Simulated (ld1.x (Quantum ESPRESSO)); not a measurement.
# Pseudopotential generation for arsenic: RRKJ, PBE

Do these settings give a usable potential? It is generated, then checked for transferability, scattering, ghosts and hardness.

Method: ld1.x (Quantum ESPRESSO) 7.5, PBE, scalar-relativistic.

### Step 1. The atom and the settings

The settings as typed:

* element: arsenic (As, Z = 33)
* type: norm-conserving RRKJ (Kleinman–Bylander form)
* frozen core: [Ar]
* valence charge: 15
* reference configuration: 3d10 4s2 4p3
* partial waves: 4s (bound): rc 1.35 bohr; 4p (bound): rc 1.90 bohr; 3d (bound): rc 1.15 bohr
* local potential: all-electron potential smoothed inside 1.10 bohr (lloc = -1)
* core correction: not asked for

### Step 2. Generation

The input, As.in:

```
 &input
   title='As', zed=33., rel=1, dft='PBE', iswitch=3,
   config='[Ar] 3d10 4s2 4p3',
   nld=3, rlderiv=2.05, eminld=-5.0, emaxld=5.0, deld=0.02
 /
 &inputp
   pseudotype=2, tm=.false., lloc=-1, rcloc=1.10,
   nlcc=.false.,
   file_pseudopw='As.UPF', file_wfcaegen='ae.wfc', file_wfcncgen='nc.wfc', file_beta='beta', file_chi='chi'
 /
3
4S  1  0   2.00   0.00  1.35  1.35  0.0
4P  2  1   3.00   0.00  1.90  1.90  0.0
3D  3  2  10.00   0.00  1.15  1.15  0.0
 &test
   configts(1)='3d10 4s2 4p3'
 /
```

Launch:

```console
$ ld1.x < As.in > As.out
```

Output in As.out (without the banner and most projector matrices):

```text
     Program LD1 v.7.5
     --------------------------- All-electron run ----------------------------

     As
     scalar relativistic calculation

     atomic number is 33.00
     dft =PBE   lsd =0 sic =0 latt =0  beta=0.20 tr2=1.0E-14
     Exchange-correlation= PBE
                           (   1   4   3   4   0   0   0)
     mesh =1209 r(mesh) =  99.83237 a.u. xmin = -7.00 dx = 0.01250
     1 Ry =  13.60569312 eV, c = 137.03599908

     n l     nl                  e(Ry)          e(Ha)          e(eV)
     1 0     1S 1( 2.00)      -861.3695      -430.6848    -11719.5295
     2 0     2S 1( 2.00)      -109.2749       -54.6374     -1486.7602
     2 1     2P 1( 6.00)       -95.8167       -47.9084     -1303.6530
     3 0     3S 1( 2.00)       -13.9872        -6.9936      -190.3057
     3 1     3P 1( 6.00)        -9.8251        -4.9126      -133.6776
     3 2     3D 1(10.00)        -2.9874        -1.4937       -40.6457
     4 0     4S 1( 2.00)        -1.0653        -0.5326       -14.4939
     4 1     4P 1( 3.00)        -0.3818        -0.1909        -5.1949

     final scf error:  5.2E-15 reached in  40 iterations

     Etot =   -4521.616832 Ry,   -2260.808416 Ha,  -61519.731037 eV

     Ekin =    4608.673546 Ry,    2304.336773 Ha,   62704.197967 eV
     Encl =  -10898.739009 Ry,   -5449.369505 Ha, -148284.898385 eV
     Eh   =    1935.664236 Ry,     967.832118 Ha,   26336.053587 eV
     Exc  =    -167.215605 Ry,     -83.607802 Ha,   -2275.084206 eV

     normalization and overlap integrals

     s(1S/1S) =  1.000000  <r> =   0.0455  <r2> =    0.0028  r(max) =   0.0296
     s(2S/2S) =  1.000000  <r> =   0.2028  <r2> =    0.0485  r(max) =   0.1701
     s(2P/2P) =  1.000000  <r> =   0.1772  <r2> =    0.0385  r(max) =   0.1358
     s(3S/3S) =  1.000000  <r> =   0.5983  <r2> =    0.4125  r(max) =   0.5239
     s(3P/3P) =  1.000000  <r> =   0.6172  <r2> =    0.4477  r(max) =   0.5239
     s(3D/3D) =  1.000000  <r> =   0.6783  <r2> =    0.5823  r(max) =   0.4740
     s(4S/4S) =  1.000000  <r> =   1.9394  <r2> =    4.3371  r(max) =   1.6136
     s(4P/4P) =  1.000000  <r> =   2.5548  <r2> =    7.7624  r(max) =   1.9957

     ------------------------ End of All-electron run ------------------------

     --------------------- Generating NC pseudopotential ---------------------

      Generating local potential from pseudized AE potential:
      Matching radius rcloc =   1.1000

      Local pseudo, rcloc= 1.109 Estimated cut-off energy=    20.02 Ry

      Wfc   4S  rcut= 1.355  Estimated cut-off energy=       65.56 Ry
      This function has    0 nodes for 0 < r <    1.355

      Wfc   4P  rcut= 1.922  Estimated cut-off energy=       46.87 Ry
      This function has    0 nodes for 0 < r <    1.922

      Wfc   3D  rcut= 1.137  Estimated cut-off energy=      183.23 Ry
      This function has    0 nodes for 0 < r <    1.137

     ------------------- End of pseudopotential generation -------------------

     [... the all-electron block is printed once more ...]


     Computing logarithmic derivative in   2.05909
     Computing logarithmic derivative in   2.05909
     Computing the partial wave expansion
     R is outside the sphere for l=    0 j= 0.00
     R is outside the sphere for l=    1 j= 0.00
     R is outside the sphere for l=    2 j= 0.00

     ---------------------- Testing the pseudopotential ----------------------

     As
     scalar relativistic calculation

     atomic number is 33.00   valence charge is 15.00
     dft =PBE   lsd =0 sic =0 latt =0  beta=0.20 tr2=1.0E-14
     mesh =1209 r(mesh) =  99.83237 xmin = -7.00 dx = 0.01250

     n l     nl             e AE (Ry)        e PS (Ry)    De AE-PS (Ry)
     3 2     3D   1(10.00)       -2.98741       -2.98741        0.00001
     1 0     4S   1( 2.00)       -1.06528       -1.06529        0.00001
     2 1     4P   1( 3.00)       -0.38182       -0.38182        0.00000

     eps = 5.6E-15  iter =  9

     Etot =   -4521.616832 Ry,   -2260.808416 Ha,  -61519.731037 eV
     Etotps =  -210.855129 Ry,    -105.427565 Ha,   -2868.830183 eV

     Ekin =     235.094641 Ry,     117.547320 Ha,    3198.625538 eV
     Encl =    -498.228616 Ry,    -249.114308 Ha,   -6778.745654 eV
     Ehrt =     185.011920 Ry,      92.505960 Ha,    2517.215407 eV
     Ecxc =     -24.603386 Ry,     -12.301693 Ha,    -334.746117 eV
     Epseu=    -108.129688 Ry,     -54.064844 Ha,   -1471.179358 eV

     ---------------------- End of pseudopotential test ----------------------
```

Wall time 2.7 s (1 thread of Neoverse-V2, shared host). (Generation and the later configuration tests together.)

All-electron and pseudo partial waves u(r) = r·R(r), from the program's wave files:

```csv
r (bohr),3d AE,3d PS
0.095,0.1710,0.0238
0.190,0.5939,0.1701
0.285,0.9520,0.4756
0.380,1.1478,0.8642
0.475,1.2033,1.1967
0.570,1.1679,1.3581
0.665,1.0835,1.3226
0.760,0.9779,1.1538
0.855,0.8669,0.9504
0.950,0.7594,0.7817
1.045,0.6597,0.6616
1.140,0.5698,0.5698
1.235,0.4901,0.4901
1.330,0.4203,0.4203
1.425,0.3596,0.3596
1.520,0.3073,0.3073
1.615,0.2622,0.2622
1.710,0.2235,0.2235
1.805,0.1904,0.1904
1.900,0.1620,0.1620
1.995,0.1377,0.1377
2.090,0.1171,0.1171
2.185,0.0995,0.0995
2.280,0.0845,0.0845
2.375,0.0717,0.0717
2.470,0.0608,0.0608
```

### Step 3. Configuration tests

The input, As.test.in:

```
 &input
   title='As', zed=33., rel=1, dft='PBE', iswitch=2,
   config='[Ar] 3d10 4s2 4p3'
 /
 &test
   file_pseudo='As.UPF', nconf=8,
   configts(1)='3d10 4s2 4p3',
   configts(2)='3d10 4s2 4p2',
   configts(3)='3d10 4s2 4p1',
   configts(4)='3d10 4s2 4p0',
   configts(5)='3d10 4s1 4p0',
   configts(6)='3d10 4s2 4p3.3',
   configts(7)='3d9 4s2 4p3',
   configts(8)='3d9 4s2 4p4'
 /
```

Launch:

```console
$ ld1.x < As.test.in > As.test.out
```

As.test.out, the pseudopotential blocks, each with the warnings that came before it:

```text
     Warning: n=3, l=2 expected 0 nodes, found 1
     ---------------------- Testing the pseudopotential ----------------------

     As
     scalar relativistic calculation

     atomic number is 33.00   valence charge is 15.00
     dft =PBE   lsd =0 sic =0 latt =0  beta=0.20 tr2=1.0E-14
     mesh =1209 r(mesh) =  99.83237 xmin = -7.00 dx = 0.01250

     n l     nl             e AE (Ry)        e PS (Ry)    De AE-PS (Ry)
     3 2     3D   1(10.00)       -2.98741       -2.98741        0.00001
     1 0     4S   1( 2.00)       -1.06528       -1.06529        0.00001
     2 1     4P   1( 3.00)       -0.38182       -0.38182        0.00000

     eps = 6.0E-15  iter = 50

     Etot =   -4521.616832 Ry,   -2260.808416 Ha,  -61519.731037 eV
     Etotps =  -210.855129 Ry,    -105.427564 Ha,   -2868.830173 eV

     Ekin =     235.094642 Ry,     117.547321 Ha,    3198.625550 eV
     Encl =    -498.228616 Ry,    -249.114308 Ha,   -6778.745650 eV
     Ehrt =     185.011920 Ry,      92.505960 Ha,    2517.215403 eV
     Ecxc =     -24.603386 Ry,     -12.301693 Ha,    -334.746117 eV
     Epseu=    -108.129689 Ry,     -54.064844 Ha,   -1471.179360 eV

     ---------------------- End of pseudopotential test ----------------------

     ---------------------- Testing the pseudopotential ----------------------

     As
     [...]
     n l     nl             e AE (Ry)        e PS (Ry)    De AE-PS (Ry)
     3 2     3D   1(10.00)       -3.70427       -3.69898       -0.00528  !
     1 0     4S   1( 2.00)       -1.71657       -1.71600       -0.00056
     2 1     4P   1( 2.00)       -0.98044       -0.98021       -0.00022

     eps = 7.6E-15  iter = 47

     Etot =   -4520.944389 Ry,   -2260.472195 Ha,  -61510.581986 eV
     Etotps =  -210.182689 Ry,    -105.091344 Ha,   -2859.681161 eV
     dEtot_ae =       0.672443 Ry
     dEtot_ps =       0.672440 Ry,   Delta E=       0.000003 Ry

     [...]
     ---------------------- End of pseudopotential test ----------------------

     ---------------------- Testing the pseudopotential ----------------------

     As
     [...]
     n l     nl             e AE (Ry)        e PS (Ry)    De AE-PS (Ry)
     3 2     3D   1(10.00)       -4.55237       -4.53875       -0.01363  !
     1 0     4S   1( 2.00)       -2.45831       -2.45670       -0.00160
     2 1     4P   1( 1.00)       -1.66610       -1.66552       -0.00059

     eps = 6.4E-15  iter = 48

     Etot =   -4519.627442 Ry,   -2259.813721 Ha,  -61492.664003 eV
     Etotps =  -208.865946 Ry,    -104.432973 Ha,   -2841.765970 eV
     dEtot_ae =       1.989390 Ry
     dEtot_ps =       1.989182 Ry,   Delta E=       0.000208 Ry

     [...]
     ---------------------- End of pseudopotential test ----------------------

     ---------------------- Testing the pseudopotential ----------------------

     As
     [...]
     n l     nl             e AE (Ry)        e PS (Ry)    De AE-PS (Ry)
     3 2     3D   1(10.00)       -5.50623       -5.48234       -0.02389  !
     1 0     4S   1( 2.00)       -3.26556       -3.26200       -0.00356
     2 1     4P   1( 0.00)       -2.41608       -2.41482       -0.00126

     eps = 3.9E-15  iter = 53

     Etot =   -4517.591313 Ry,   -2258.795657 Ha,  -61464.961066 eV
     Etotps =  -206.830395 Ry,    -103.415198 Ha,   -2814.070886 eV
     dEtot_ae =       4.025519 Ry
     dEtot_ps =       4.024733 Ry,   Delta E=       0.000785 Ry

     [...]
     ---------------------- End of pseudopotential test ----------------------

     ---------------------- Testing the pseudopotential ----------------------

     As
     [...]
     n l     nl             e AE (Ry)        e PS (Ry)    De AE-PS (Ry)
     3 2     3D   1(10.00)       -6.65894       -6.62352       -0.03543  !
     1 0     4S   1( 1.00)       -4.18762       -4.17505       -0.01257  !
     2 1     4P   1( 0.00)       -3.27438       -3.26721       -0.00717  !

     eps = 6.4E-15  iter = 41

     Etot =   -4513.868824 Ry,   -2256.934412 Ha,  -61414.314022 eV
     Etotps =  -203.114742 Ry,    -101.557371 Ha,   -2763.516844 eV
     dEtot_ae =       7.748008 Ry
     dEtot_ps =       7.740387 Ry,   Delta E=       0.007621 Ry

     [...]
     ---------------------- End of pseudopotential test ----------------------

     ---------------------- Testing the pseudopotential ----------------------

     As
     [...]
     n l     nl             e AE (Ry)        e PS (Ry)    De AE-PS (Ry)
     3 2     3D   1(10.00)       -2.80484       -2.80576        0.00092
     1 0     4S   1( 2.00)       -0.89417       -0.89427        0.00010
     2 1     4P   1( 3.30)       -0.22500       -0.22503        0.00003

     eps = 5.3E-15  iter = 40

     Etot =   -4521.707525 Ry,   -2260.853762 Ha,  -61520.964971 eV
     Etotps =  -210.945839 Ry,    -105.472919 Ha,   -2870.064349 eV
     dEtot_ae =      -0.090693 Ry
     dEtot_ps =      -0.090710 Ry,   Delta E=       0.000018 Ry

     [...]
     ---------------------- End of pseudopotential test ----------------------

     ---------------------- Testing the pseudopotential ----------------------

     As
     [...]
     n l     nl             e AE (Ry)        e PS (Ry)    De AE-PS (Ry)
     3 2     3D   1( 9.00)       -4.53032       -4.56991        0.03959  !
     1 0     4S   1( 2.00)       -1.92242       -1.91701       -0.00541  !
     2 1     4P   1( 3.00)       -1.11857       -1.11062       -0.00794  !

     eps = 9.7E-15  iter = 80

     Etot =   -4517.880920 Ry,   -2258.940460 Ha,  -61468.901362 eV
     Etotps =  -207.096006 Ry,    -103.548003 Ha,   -2817.684702 eV
     dEtot_ae =       3.735912 Ry
     dEtot_ps =       3.759123 Ry,   Delta E=      -0.023211 Ry

     [...]
     ---------------------- End of pseudopotential test ----------------------

     ---------------------- Testing the pseudopotential ----------------------

     As
     [...]
     n l     nl             e AE (Ry)        e PS (Ry)    De AE-PS (Ry)
     3 2     3D   1( 9.00)       -3.77219       -3.82273        0.05054  !
     1 0     4S   1( 2.00)       -1.23125       -1.23020       -0.00105
     2 1     4P   1( 4.00)       -0.47511       -0.47065       -0.00446

     eps = 4.5E-15  iter = 74

     Etot =   -4518.669653 Ry,   -2259.334826 Ha,  -61479.632622 eV
     Etotps =  -207.878623 Ry,    -103.939312 Ha,   -2828.332753 eV
     dEtot_ae =       2.947179 Ry
     dEtot_ps =       2.976506 Ry,   Delta E=      -0.029326 Ry

     [...]
     ---------------------- End of pseudopotential test ----------------------
```

Excitation and ionisation energies from 3d10 4s2 4p3, with the error of the potential. The frozen-core shift comes from a second all-electron run, not shown, with the core orbitals held at their reference shape; it is that run's ΔE less the relaxed one.

| valence configuration | charge | ΔE all-electron (eV) | error AE − PS (meV) | frozen-core shift (meV) |
| --- | --- | --- | --- | --- |
| 3d10 4s2 4p2 | +1 | 9.149 | 0.0 | +0.9 |
| 3d10 4s2 4p1 | +2 | 27.067 | +2.8 | +3.4 |
| 3d10 4s2 4p0 | +3 | 54.770 | +11 | +9.0 |
| 3d10 4s1 4p0 | +4 | 105.417 | +104 | +26 |
| 3d10 4s2 4p3.3 | -0.3 | -1.234 | +0.2 | -0.1 |
| 3d9 4s2 4p3 | +1 | 50.830 | -316 | +352 |
| 3d9 4s2 4p4 | 0 | 40.098 | -399 | +342 |

### Step 4. Does it scatter like the atom?

Taken from the files of the generation run. The phase is arctan(r·u′/u) with u = r·R, unwrapped, with energies in Ry. A pole is an energy at which the radial function vanishes at the test radius. The pseudo phase is shifted by a multiple of π to meet the all-electron one at the reference energy. Levels narrower than the energy grid can be missing from the poles. The last column is the largest difference on the grid between −1 and +1 Ry.

| channel | radius (bohr) | reference (Ry) | poles AE | poles PS | window around the reference with phases within 0.05 rad (Ry) | largest difference near zero (rad) |
| --- | --- | --- | --- | --- | --- | --- |
| s | 2.06 | -1.07 | 1.17 | -4.26, 1.19 | above -4.2 | 0.002 |
| p | 2.06 | -0.38 | 2.70 | 2.41 | below 3.1 | 0.009 |
| d | 2.06 | -2.99 | -2.93 | -2.93 | below 0.9 | 0.055 |

Phases (rad) along the scan:

```csv
E (Ry),d AE,d PS,p AE,p PS
-5.00,1.349,1.349,1.324,1.322
-4.48,1.334,1.334,1.305,1.304
-3.96,1.311,1.311,1.282,1.280
-3.44,1.259,1.259,1.252,1.250
-2.92,-1.597,-1.596,1.211,1.209
-2.40,-1.811,-1.810,1.152,1.149
-1.88,-1.858,-1.856,1.059,1.056
-1.36,-1.900,-1.898,0.893,0.890
-0.84,-1.953,-1.949,0.540,0.538
-0.32,-2.026,-2.019,-0.195,-0.195
0.20,-2.141,-2.126,-0.892,-0.896
0.72,-2.346,-2.312,-1.218,-1.226
1.24,-2.761,-2.673,-1.377,-1.388
1.76,-3.467,-3.319,-1.469,-1.486
2.28,-4.039,-3.930,-1.532,-1.556
2.80,-4.326,-4.258,-1.579,-1.616
3.32,-4.477,-4.429,-1.618,-1.679
3.84,-4.568,-4.530,-1.654,-1.770
4.36,-4.631,-4.598,-1.689,-1.999
4.88,-4.679,-4.647,-1.727,-3.628
```

### Step 5. Plane-wave convergence, by spherical Bessel functions

This step uses the generator's waves and projectors in a separate script. Basis: spherical Bessel functions vanishing at 20 bohr, q² up to the cutoff; potential fixed at the reference.

All-electron valence levels (Ry): 4s -1.0653, 4p -0.3818, 3d -2.9874. The lowest levels of each channel (Ry) by cutoff; the last column sums, over occupied levels, occupation times the distance from the level at 400 Ry. A positive value at high cutoff is not a bound level.

```csv
cutoff (Ry),s #1,s #2,p #1,d #1,f #1,Σ f·Δε (mRy)
8,-1.0135,-0.0345,-0.3667,0.0586,0.1127,30608.6
18,-1.0673,-0.0353,-0.3751,0.0546,0.1127,30444.6
35,-3.1576,-1.0611,-0.3817,-0.0062,0.1127,29821.2
55,-4.1635,-1.0652,-0.3818,-0.7795,0.1127,22079.8
80,-4.2625,-1.0653,-0.3818,-2.1878,0.1127,7996.4
120,-4.2729,-1.0653,-0.3818,-2.9648,0.1127,226.0
180,-4.2734,-1.0653,-0.3818,-2.9866,0.1127,8.2
200,-4.2734,-1.0653,-0.3818,-2.9872,0.1127,2.3
260,-4.2734,-1.0653,-0.3818,-2.9873,0.1127,0.9
350,-4.2734,-1.0653,-0.3818,-2.9874,0.1127,0.1
400,-4.2734,-1.0653,-0.3818,-2.9874,0.1127,0.0
```

The sum stays within 10 mRy from 180 Ry and within 1 mRy from 260 Ry. The sum leaves out empty levels, which can need more. Ghost test: ghost state, bound below the all-electron valence or empty levels of the same l: s at -58.1 eV.

### Step 6. Outcome

| quantity | value |
| --- | --- |
| cutoffs for 10 and 1 mRy, occupied levels | 180 Ry and 260 Ry |
| bound ghosts | s at -58.14 eV |
| largest test error (AE − PS) | -399 meV, for 3d9 4s2 4p4 |
| largest phase difference near zero energy, channels read | 0.055 rad |

In words: A bound ghost (s) makes it unfit for use: electrons can fall into a state that the atom doesn't have. The worst unpolarised test, 3d9 4s2 4p4, is off by 399 meV on 40.1 eV; by total energies transferability rates as poor. Freezing the core accounts for most of it. The potential is very hard: the looser tolerance needs 180 Ry. The slowest occupied level is 3d: taken alone it needs 180 Ry to come within 1 mRy, against 45 Ry for 4s. Of the channels read, d scatters worst near zero energy, by up to 0.05 rad. The pseudo curves have a pole with no partner nearby in the atom's: s at -4.26 Ry. These are tests on the free atom; a crystal test is still owed.
